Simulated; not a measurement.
# CsP3: the cost of one run

Computed with an electronic-structure code (DFT PBE, scalar-relativistic, plane waves, PAW, unless a step's input says otherwise).

1 further run of the same task is left out (it didn't finish).

## 1. The structure to begin with

Symmetry: Fm-3m, No. 225, cubic system. Conventional cell: a = 7.629 Å, b = 7.629 Å, c = 7.629 Å, α = 90.00°, β = 90.00°, γ = 90.00°. Cs (site symmetry m-3m) has 8 P at 3.30 Å as nearest neighbours. P (site symmetry m-3m) has 8 P at 3.30 Å as nearest neighbours. P (site symmetry -43m) is surrounded by 4 Cs at 3.30 Å and 4 P at 3.30 Å.

Structure file:

```
Cs P
1.0
     0.00000    3.81432    3.81432
     3.81432    0.00000    3.81432
     3.81432    3.81432    0.00000
Cs P
1 3
Cartesian
  0.0000 0.0000 0.0000
  3.8143 3.8143 3.8143
  1.9072 1.9072 1.9072
  5.7215 5.7215 5.7215
```

This is candidate A: BiF3 (D0_3) type (Fm-3m, No. 225).

(A quick probe on a coarse mesh, which set the mesh and smearing, is not shown.)

## 3. Coarse relaxation (candidate A)

Input file input.yaml:

```yaml
crystal:
  lattice:
    - [0.0, 3.8143217865, 3.8143217865]
    - [3.8143217865, 0.0, 3.8143217865]
    - [3.8143217865, 3.8143217865, 0.0]
  atoms:
    - { symbol: Cs, position: [0.0, 0.0, 0.0] }
    - { symbol: P, position: [0.5, 0.5, 0.5] }
    - { symbol: P, position: [0.25, 0.25, 0.25] }
    - { symbol: P, position: [0.75, 0.75, 0.75] }
basis:
  ecutwfc: 420
kpoints:
  mp_grid: { grid: [4, 4, 4] }
hamiltonian:
  xc: pbe
scf:
  occupations: { method: gaussian, width: 0.1 }
  lower_state_search: "off"
output:
  forces: true
  stress: true
  eigenvalues: true
relax:
  adjacent_minimum: "off"
  f_tol: 0.04
  max_steps: 70
  cell: { stress_tol: 0.4 }
```

Command:

```bash
dft run input.yaml --threads 1 --pin off --max-ram 2560MiB --backend cpu --events-out ev --progress --plain --runs-dir out
```

What time and memory should one allow on 1 thread of Intel Xeon 6975P-C (Granite Rapids), shared host?

About 3.8 s, with a peak of 0.41 GiB.
